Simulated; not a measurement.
# YLu2F: a trial structure relaxed, part 2 of 2

The task: take a trial cell of YLu2F to zero force and stress.

DFT PBE, scalar-relativistic, plane waves, PAW. The steps go on from the part before.

## 4. Full relaxation

The end of the coarse run is made exact in the group found at a tolerance of 0.06 Å and reduced to its primitive cell.

The input, input.yaml:

```yaml
crystal:
  lattice:
    - [-2.9903471025, 2.9903471025, 2.9224255107]
    - [2.9903471025, -2.9903471025, 2.9224255107]
    - [2.9903471025, 2.9903471025, -2.9224255107]
  atoms:
    - { symbol: "Y", position: [0.0, 0.0, 0.0] }
    - { symbol: Lu, position: [0.5, 0.0, 0.5] }
    - { symbol: Lu, position: [0.0, 0.5, 0.5] }
    - { symbol: F, position: [0.5, 0.5, 0.0] }
basis:
  ecutwfc: 420
kpoints:
  mp_grid: { grid: [12, 12, 12] }
hamiltonian:
  xc: pbe
scf:
  occupations: { method: gaussian, width: 0.1 }
output:
  forces: true
  stress: true
  eigenvalues: true
relax:
  adjacent_minimum: "off"
  f_tol: 0.01
  max_steps: 80
  cell: { stress_tol: 0.05 }
```

Started as:

```sh
$ dft run input.yaml --threads 1 --pin off --max-ram 2560MiB --backend cpu --events-out ev --progress --plain --runs-dir out
```

Log, cut to the lines that bear on the results:

```text
Warning: RAYON_NUM_THREADS=1 ignored (pool sized by the plan → 1); use --threads N
[...]
Pseudopotentials: kind: paw
Pseudopotential: Y, paw, valence charge 11, recommended cutoff 420 eV (normal), Y.paw
Pseudopotential: Lu, paw, valence charge 25, recommended cutoff 420 eV (normal), Lu.paw
Pseudopotential: F, paw, valence charge 7, recommended cutoff 420 eV (normal), F.paw
Functional definition: PBE
[...]
Crystal: 4 atoms, lattice volume = 104.531 Å³
Basis set: ecut = 420 eV, 2053 PW (Γ), exchange–correlation on 72×72×72 points (8 copies of the dense FFT grid, shifted against one another)
Bands: 41, of which v1, the nominal top of the filled ones, is band 34 counted from 1 (33 counted from 0)
Symmetry: 16 space group operations
Space group: I4/mmm (ITA 139), of the structure as read, at distance tolerance 4.7e-5 Å
k-points: 163 of 1728
[...]
--- Stress (GPa, compression-positive) ---
        0.004959       0.000000       0.000000
        0.000000       0.004959       0.000000
        0.000000       0.000000       0.029715
  P = ⅓ Tr σ = 0.0132 GPa (0.132 kbar)
--- Band table (eV; the first three rows and the last of 163) ---
[...]
--- Relaxed structure (3 steps of the walk, 3 accepted, 1 SCFs on fresh bases) ---
  F+E_penalty+E_count = -34119.69375839 eV   max|allowed force component| = 8.865e-29 eV/Å   (the final SCF, on the basis selected at the relaxed cell)
  cell:  # Å, volume = 104.4836 Å³
    - [-2.9796920430073643, 2.9796920430073643, 2.9420175386427116]
    - [2.9796920430073643, -2.9796920430073643, 2.9420175386427116]
    - [2.9796920430073643, 2.9796920430073643, -2.9420175386427116]
  atoms:
    - { symbol: Y, position: [-4.826789308477086e-38, -9.671265064239955e-36, -9.622997171155183e-36] }
    - { symbol: Lu, position: [0.5, -7.045278947207579e-36, 0.5] }
    - { symbol: Lu, position: [1.0273515676731958e-35, 0.5, 0.5] }
    - { symbol: F, position: [0.5, 0.5, -1.6590104806983636e-35] }
```

Wall time 4.5 min (1 thread of Arm Neoverse V1, shared host); peak memory 0.74 GiB.

Step by step:

```
step  E - E(step 1) (eV/cell)  largest force component (eV/Å)  pressure (GPa)  volume (Å³)
   1                   0.0000                          0.0000            0.02       104.53
   2                  -0.0011                          0.0000           -0.01       104.56
   3                  -0.0013                          0.0000            0.01       104.48
   4                  -0.0013                          0.0000            0.01       104.48
```

Step 1 is the start. Step 4 repeats the geometry before it on a plane-wave basis chosen anew for that cell, so its energy need not be comparable with the rows above.

Lengths and angles in the start's conventional setting:

|  | before | after | change |
| --- | --- | --- | --- |
| a (Å) | 5.981 | 5.959 | -0.4 % |
| b (Å) | 5.981 | 5.959 | -0.4 % |
| c (Å) | 5.845 | 5.884 | +0.7 % |
| volume (Å³/atom) | 26.13 | 26.12 | 0.0 % |
| shortest distance (Å) | 2.922 | 2.942 | +0.7 % |
| space group (0.01 Å) | I4/mmm | I4/mmm | same |

The run keeps the 16 symmetry operations of the start, so it could not have lowered the symmetry.

## 5. Variant: xc revpbe, preconditioner kerker_dos, dr2_threshold 1.0e-08, ecutwfc left out

The input, input.yaml:

```yaml
crystal:
  lattice:
    - [-2.979692043, 2.979692043, 2.9420175386]
    - [2.979692043, -2.979692043, 2.9420175386]
    - [2.979692043, 2.979692043, -2.9420175386]
  atoms:
    - { symbol: "Y", position: [0.0, 0.0, 0.0] }
    - { symbol: Lu, position: [0.5, 0.0, 0.5] }
    - { symbol: Lu, position: [0.0, 0.5, 0.5] }
    - { symbol: F, position: [0.5, 0.5, 0.0] }
kpoints:
  mp_grid: { grid: [12, 12, 12] }
hamiltonian:
  xc: revpbe
scf:
  occupations: { method: gaussian, width: 0.1 }
  mixing: { preconditioner: kerker_dos }
  convergence: { dr2_threshold: 1.0e-08 }
output:
  forces: true
  eigenvalues: true
  stress: true
```

Started as:

```sh
$ dft run input.yaml --threads 1 --pin off --max-ram 2560MiB --backend cpu --events-out ev --progress --plain --runs-dir out
```

Log, cut to the lines that bear on the results:

```text
Warning: output.stress: scf.convergence.dr2_threshold = 1e-8 eV is looser than the 4e-10 eV advised for a printed stress (1e-10 eV for each atom of the cell: 4). What an SCF threshold leaves in a stress goes as its square root, and in the free energy as the threshold itself, and one [...]
Warning: RAYON_NUM_THREADS=1 ignored (pool sized by the plan → 1); use --threads N
[...]
[... 4 set-up lines as earlier in the session ...]
Functional definition: revPBE
[...]
Crystal: 4 atoms, lattice volume = 104.484 Å³
Basis set: ecut = 420 eV, 2053 PW (Γ), exchange–correlation on 72×72×72 points (8 copies of the dense FFT grid, shifted against one another)
Bands: 41, of which v1, the nominal top of the filled ones, is band 34 counted from 1 (33 counted from 0)
[... 2 set-up lines as earlier in the session ...]
k-points: 163 of 1728
[...]
SCF iter   1: F=—  HF=-34143.511824 eV  |F-HF|=—  |Δ(HF+E_count)|=         —  Δρ=3.98e-3  dr2=1.41e-2  ethr=1.77e-3  ⟨swp⟩=6.7  Hψ=27922  notcnv=0
[...]
SCF iter  12: F=-34143.506479 eV  HF=-34143.506479 eV  |F-HF|=1.09e-10  |Δ(HF+E_count)|=  4.58e-10  Δρ=6.58e-7  dr2=7.13e-10  ethr=6.67e-12  ⟨swp⟩=6.0  Hψ=32897  notcnv=0
[...]
SCF converged after 12 iterations
Free energy (F): -34143.506479 eV
[...]
E sigma→0 (E₀):  -34143.496041 eV
Entropy (-TS):   -0.020877 eV (-5.219 meV/atom)
Fermi energy:    10.860501 eV
[...]
--- Forces (eV/Å), atoms counted from 1 ---
  atom   1  Y     -0.00000000     0.00000000     0.00000000
  atom   2  Lu     0.00000000     0.00000000     0.00000000
  atom   3  Lu     0.00000000     0.00000000     0.00000000
  atom   4  F      0.00000000     0.00000000    -0.00000000
[...]
--- Stress (GPa, compression-positive) ---
        1.357021       0.000000       0.000000
        0.000000       1.357021       0.000000
        0.000000      -0.000000       1.567992
  P = ⅓ Tr σ = 1.4273 GPa (14.273 kbar)
--- Band table (eV; the first three rows and the last of 163) ---
[...]
```

Run time: 76 s. Hardware: 1 thread of Arm Neoverse V1, shared host; peak memory 0.71 GiB.

| run | ending | energy change | pressure (GPa) | gap (eV) | force (eV/Å) | cycles | time |
| --- | --- | --- | --- | --- | --- | --- | --- |
| step 4 | converged | - | 0.0 | 0.00 | 0.00 | - | 4.5 min |
| variant | converged | not comparable | 1.4 | 0.00 | 0.00 | 12 | 76 s |

After a change of functional the difference of the totals has no physical meaning; the pressure goes from 0.0 to 1.4 GPa. At this fixed cell a higher pressure means that this functional prefers a larger volume than the reference.

## 6. What came out

The summary covers parts 1 to 2. Changes of volume or cell count from the first structure of part 1.

| quantity | value |
| --- | --- |
| symmetry at the end (tolerance 0.05 Å) | space group I4/mmm (No. 139) |
| conventional cell | a = 5.959 Å, b = 5.959 Å, c = 5.884 Å, α = 90.00°, β = 90.00°, γ = 90.00° |
| volume | 26.12 Å³/atom |
| energy over the elements (uncorrected; H, N, O, F and Cl as molecules) | -0.14 eV/atom |
| gap on the mesh | none (metal) |

**Reading.** The space group I4/mmm (No. 139) is kept, and the volume per atom grows by 3.9 % from the first guess. It lies below the elements, which doesn't yet make it stable: competing phases were not computed in this session. No finished test with a distortion of lower symmetry is shown, so the end may be a saddle point. Spin-orbit coupling is left out for Lu.
